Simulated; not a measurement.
# Li2MnO2 at fixed geometry

Aim: for Li2MnO2, a borrowed structure type, volume estimated, find its forces and stress, its levels, and how its atoms share the electrons. The atoms and the cell stay fixed.

All numbers below are computed with an electronic-structure code (DFT, HSE06, collinear spin, plane waves, PAW).

**1. The system as given**

Symmetry: Immm, No. 71, orthorhombic system. Conventional cell: a = 2.803 Å, b = 3.776 Å, c = 9.105 Å, α = 90.00°, β = 90.00°, γ = 90.00°. Around Mn (site symmetry mmm) lie 4 O at 1.92 Å. Li (site symmetry mm2) is surrounded by 4 O at 1.95 to 1.97 Å. O (site symmetry mm2) is surrounded by 2 Mn at 1.92 Å and 4 Li at 1.95 to 1.97 Å.

Structure file:

```
Mn Li O
1.0
     0.00000    2.80318    0.00000
     3.77557    0.00000    0.00000
     1.88778    1.40159   -4.55227
Mn Li O
1 2 2
Cartesian
  1.8878 0.0000 0.0000
  3.7756 1.4016 -1.8846
  1.8878 2.8032 -2.6676
  1.8878 1.4016 -1.3111
  3.7756 2.8032 -3.2412
```

The run starts from atomic densities.

**2. The run**

Contents of input.yaml:

```yaml
crystal:
  lattice:
    - [0.0, 2.80318, 0.0]
    - [3.775568, 0.0, 0.0]
    - [1.887784, 1.40159, -4.552268]
  atoms:
    - { symbol: Mn, position: [0.0, 0.5, 0.0], spin: 2.6 }
    - { symbol: Li, position: [0.293, 0.793, 0.414] }
    - { symbol: Li, position: [0.707, 0.207, 0.586] }
    - { symbol: O, position: [0.356, 0.356, 0.288] }
    - { symbol: O, position: [0.644, 0.644, 0.712] }
kpoints:
  mp_grid: { grid: [7, 7, 7], shift: [0, 0, 0] }
magnetization:
  spin_polarized: true
scf:
  occupations: { method: fermi_dirac }
hamiltonian:
  pseudopotentials: { kind: paw }
  xc: hse06
basis:
  ecutwfc: 420
  fft_grid_basis: typed
output:
  forces: true
  stress: true
  eigenvalues: true
  bader: true
  populations: true
  elf: true
  write_potential: true
  volumetric_format: npy
  dos:
    e_range: [-12, 8]
    de: 0.05
    projected: { site_lists: { Li: [Li], Mn: [Mn], O: [O] } }
```

Before running it: what results should come out? Wanted: largest force; pressure; gap; least direct gap; gap on the mesh, spin up / down; Bader charges; net moment; largest moment.

The runs gave:

| quantity | value |
| --- | --- |
| largest force | 0.271 eV/Å on Li |
| pressure | 1.9 GPa |
| gap (mesh) | 1.62 eV, indirect |
| least direct gap | 1.99 eV |
| gap on the mesh, spin up / down | 4.18 / 1.62 eV |
| Bader charges | Mn +1.19, Li +0.88, O -1.48 e |
| net moment | 3.00 μB per cell |
| largest moment | 2.88 μB on Mn (Bader basin) |

In words: The levels show a gap of 1.62 eV, with the least direct gap at 1.99 eV; within 0.7 eV of the edges the states project mainly on Mn d (81 %) below and Mn d (67 %) and O p (16 %) above. Spin sits on Mn (2.88 μB); with one magnetic atom in the cell, no antiferromagnetic order can form, so the run doesn't settle the real magnetic state. With forces up to 0.27 eV/Å (on Li), a relaxation would move the atoms. Mn loses most charge (+1.19 e on average) and O gains most (-1.48 e).

Keep in mind: the exchange threshold is loose for a stress; the SCF threshold is loose for a stress.

The run behind this (5 atoms in its input) needed 3.5 min (wall time) on 2 threads (processor not recorded). The program was a development build.
